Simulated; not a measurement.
# ScBSbP3: a trial structure relaxed, part 4 of 4

Aim: relax a trial structure of ScBSbP3 and see where it ends.

DFT PBE, scalar-relativistic, plane waves, PAW. The steps go on from the part before.

## (6) Relaxing again on a mesh for the new cell

The input, input.yaml:

```yaml
crystal:
  lattice:
    - [4.2141534302, 0.0, 0.0]
    - [0.0, 3.5269535664, 0.0]
    - [0.0, 0.0, 8.6572222079]
  atoms:
    - { symbol: Sc, position: [0.0, 0.0, 0.0] }
    - { symbol: B, position: [0.0, 0.0, 0.5] }
    - { symbol: Sb, position: [0.5, 0.0, 0.5] }
    - { symbol: P, position: [0.5, 0.5, 0.7385867402] }
    - { symbol: P, position: [0.5, 0.5, 0.2614132598] }
    - { symbol: P, position: [0.5, 0.5, 0.0] }
basis:
  ecutwfc: 420
kpoints:
  mp_grid: { grid: [10, 10, 6] }
hamiltonian:
  xc: pbe
scf:
  occupations: { method: gaussian, width: 0.1 }
output:
  forces: true
  stress: true
  eigenvalues: true
relax:
  adjacent_minimum: "off"
  f_tol: 0.01
  max_steps: 80
  cell: { stress_tol: 0.05 }
```

Launch:

```
$ dft run input.yaml --threads 1 --pin off --max-ram 2560MiB --backend cpu --events-out ev --progress --plain --runs-dir out
```

The log of the run:

```text
Warning: RAYON_NUM_THREADS=1 ignored (pool sized by the plan → 1); use --threads N
Engine: dft, x86_64-unknown-linux-gnu
Pseudopotentials: kind: paw
Pseudopotential: Sc, paw, valence charge 11, recommended cutoff 420 eV (normal), Sc.paw
Pseudopotential: B, paw, valence charge 3, recommended cutoff 420 eV (normal), B.paw
Pseudopotential: Sb, paw, valence charge 15, recommended cutoff 420 eV (normal), Sb.paw
Pseudopotential: P, paw, valence charge 5, recommended cutoff 420 eV (normal), P.paw
Functional definition: PBE
  parameter kappa = 0.804
  parameter beta = 0.06672455060314922
  exchange = pbe_x(kappa = kappa, mu = beta*pi^2/3)
  correlation = pbe_c(beta = beta)
Crystal: 6 atoms, lattice volume = 128.673 Å³
Basis set: ecut = 420 eV, 2481 PW (Γ), exchange–correlation on 60×48×120 points (8 copies of the dense FFT grid, shifted against one another)
Bands: 28, of which v1, the nominal top of the filled ones, is band 22 counted from 1 (21 counted from 0)
Symmetry: 8 space group operations
Space group: Pmmm (ITA 47), of the structure as read, at distance tolerance 5.0e-5 Å
k-points: 144 of 600
Non-local potential: Sc, projectors of the file, l = 0: 3, l = 1: 2, l = 2: 3, l = 3: 1
Non-local potential: B, projectors of the file, l = 0: 2, l = 1: 2, l = 2: 1
Non-local potential: Sb, projectors of the file, l = 0: 2, l = 1: 2, l = 2: 2, l = 3: 2
Non-local potential: P, projectors of the file, l = 0: 2, l = 1: 2, l = 2: 2
PAW form: soft (Blöchl's): semilocal exchange-correlation on the pseudo side does not see the compensation charge
PAW one-centre angular grid: Sc, 590 points (default); XC on 64 Gauss nodes
PAW one-centre angular grid: B, 110 points (default); XC on 64 Gauss nodes
PAW one-centre angular grid: Sb, 590 points (default); XC on 64 Gauss nodes
PAW one-centre angular grid: P, 110 points (default); XC on 64 Gauss nodes
Initial density: superposition of atomic densities (neutral atoms: chi_scale 0, normalization atom), corrected by the library's trained network
Initial wavefunctions: pseudopotential atomic-orbital guess
Functional: x = pbe(κ = 0.804, μ = 0.2195149727645171), c = pbe(β = 0.06672455060314922)
SCF iter   1: F=—  HF=-11039.170525 eV  |F-HF|=—  |Δ(HF+E_count)|=         —  Δρ=7.35e-3  dr2=1.27e-1  ethr=1.77e-3  ⟨swp⟩=7.5  Hψ=20586  notcnv=0
preconditioner: auto → Kerker (q_TF=auto, 2.281 Å⁻¹)  [metal: Δε(μ)=0.013 eV  Ē_g=6.578 eV  σ=0.100 eV  W_gap=0.07  n_scr=22 (ndim 8)  ℏωp=16.7 eV  f_vac=0.000  D(μ)=2.97/eV (n_scr^D=16)]
SCF iter   2: F=—  HF=-11039.152732 eV  |F-HF|=—  |Δ(HF+E_count)|=   1.78e-2  Δρ=4.01e-3  dr2=3.90e-2  ethr=2.89e-4  ⟨swp⟩=1.6  Hψ=5462  notcnv=0  defer=8
SCF iter   3: F=—  HF=-11039.144562 eV  |F-HF|=—  |Δ(HF+E_count)|=   8.17e-3  Δρ=7.18e-4  dr2=1.26e-3  ethr=8.86e-5  ⟨swp⟩=2.0  Hψ=5340  notcnv=0  defer=8
SCF iter   4: F=—  HF=-11039.144334 eV  |F-HF|=—  |Δ(HF+E_count)|=   2.27e-4  Δρ=2.91e-4  dr2=2.41e-4  ethr=2.87e-6  ⟨swp⟩=2.0  Hψ=6979  notcnv=0  defer=8
SCF iter   5: F=—  HF=-11039.144319 eV  |F-HF|=—  |Δ(HF+E_count)|=   1.57e-5  Δρ=1.19e-4  dr2=3.48e-5  ethr=5.47e-7  ⟨swp⟩=2.5  Hψ=6644  notcnv=0  defer=8
SCF iter   6: F=—  HF=-11039.144255 eV  |F-HF|=—  |Δ(HF+E_count)|=   6.36e-5  Δρ=3.36e-5  dr2=2.11e-6  ethr=7.90e-8  ⟨swp⟩=2.6  Hψ=5660  notcnv=0  defer=19
SCF iter   7: F=—  HF=-11039.144256 eV  |F-HF|=—  |Δ(HF+E_count)|=   1.37e-6  Δρ=9.42e-6  dr2=1.25e-7  ethr=4.81e-9  ⟨swp⟩=2.8  Hψ=7868  notcnv=0  defer=20
SCF iter   8: F=-11039.144256 eV  HF=-11039.144256 eV  |F-HF|=3.42e-9  |Δ(HF+E_count)|=   6.26e-8  Δρ=1.79e-6  dr2=5.23e-9  ethr=2.27e-10  ⟨swp⟩=9.7  Hψ=18761  notcnv=0
SCF 1 converged in 8 iterations: F = -11039.144256 eV  dr2 = 5.23e-9
relax step   1: F+E_penalty+E_count = -11039.14425632 eV  Δ(F+E_penalty+E_count) = +0.000e0 eV  max|allowed force component| = 1.786e-2 eV/Å  Δτ_max = 0.0000 Å  P = -0.053 GPa  Ω = 128.673 Å³  (8 SCF iters, dr2 threshold 1.00e-7 eV, accepted)
Crystal: 6 atoms, lattice volume = 128.384 Å³
Initial density: handed on by an earlier stage of this run
Initial wavefunctions: those handed on with the density
iter 1 solved again at ethr=1.52e-6 eV; its pass at ethr=3.10e-3 eV (dr2=6.70e-4 eV) is discarded
SCF iter   1: F=—  HF=-11039.144572 eV  |F-HF|=—  |Δ(HF+E_count)|=         —  Δρ=3.03e-4  dr2=6.76e-4  ethr=1.52e-6  ⟨swp⟩=2.2  Hψ=21950  notcnv=0
preconditioner: auto → Kerker (q_TF=auto, 2.282 Å⁻¹)  [metal: Δε(μ)=0.004 eV  Ē_g=6.560 eV  σ=0.100 eV  W_gap=0.02  n_scr=22 (ndim 8)  ℏωp=16.7 eV  f_vac=0.000  D(μ)=2.95/eV (n_scr^D=16)]
SCF iter   2: F=—  HF=-11039.144534 eV  |F-HF|=—  |Δ(HF+E_count)|=   3.86e-5  Δρ=1.55e-4  dr2=2.04e-4  ethr=1.52e-6  ⟨swp⟩=1.0  Hψ=4037  notcnv=0
SCF iter   3: F=—  HF=-11039.144514 eV  |F-HF|=—  |Δ(HF+E_count)|=   1.92e-5  Δρ=2.73e-5  dr2=3.06e-6  ethr=4.64e-7  ⟨swp⟩=1.5  Hψ=4154  notcnv=0
SCF iter   4: F=—  HF=-11039.144434 eV  |F-HF|=—  |Δ(HF+E_count)|=   8.06e-5  Δρ=9.59e-6  dr2=2.53e-7  ethr=6.97e-9  ⟨swp⟩=2.1  Hψ=5233  notcnv=0
iter 5 did not close the SCF: its close was put off for the readings that it lacked (scf_convergence_deferred on its scf_iter line)
SCF iter   5: F=-11039.144434 eV  HF=-11039.144434 eV  |F-HF|=2.64e-10  |Δ(HF+E_count)|=   1.00e-8  Δρ=2.98e-6  dr2=1.90e-8  ethr=5.75e-10  ⟨swp⟩=2.6  Hψ=6901  notcnv=0
SCF iter   6: F=-11039.144434 eV  HF=-11039.144434 eV  |F-HF|=8.00e-10  |Δ(HF+E_count)|=   2.90e-9  Δρ=1.10e-6  dr2=3.02e-9  ethr=4.32e-11  ⟨swp⟩=4.3  Hψ=18914  notcnv=0
SCF 2 converged in 6 iterations: F = -11039.144434 eV  dr2 = 3.02e-9
relax step   2: F+E_penalty+E_count = -11039.14443387 eV  Δ(F+E_penalty+E_count) = -1.776e-4 eV  max|allowed force component| = 1.631e-3 eV/Å  Δτ_max = 0.0022 Å  P = +0.079 GPa  Ω = 128.384 Å³  energy of the carried Pulay correction = +7.106e-5 eV  (6 SCF iters, dr2 threshold 4.64e-8 eV, accepted)
Crystal: 6 atoms, lattice volume = 128.527 Å³
```

Wall time 2.8 min (1 thread of Intel Xeon at 2.50GHz (Skylake/Cascade Lake), shared host).

Time ran out before the run ended; nothing from it is used below.

## (7) What came out

This closing draws on all 4 parts. Changes of volume or cell count from the first structure of part 1.

| quantity | value |
| --- | --- |
| symmetry at the end (tolerance 0.05 Å) | space group Pmmm (No. 47) |
| conventional cell | a = 3.527 Å, b = 4.214 Å, c = 8.657 Å, α = 90.00°, β = 90.00°, γ = 90.00° |
| volume | 21.45 Å³/atom |
| energy over the elements, black P | +0.68 eV/atom |
| gap on the mesh | none (metal) |

What this shows: The space group Pmmm (No. 47) is kept, and the volume per atom grows by 12.7 % from the first guess. The formation energy is positive, so the separate elements lie lower. No finished test with a distortion of lower symmetry is shown, so the end may be a saddle point. The runs treat Sb without spin-orbit coupling. Other magnetic orders were not searched.
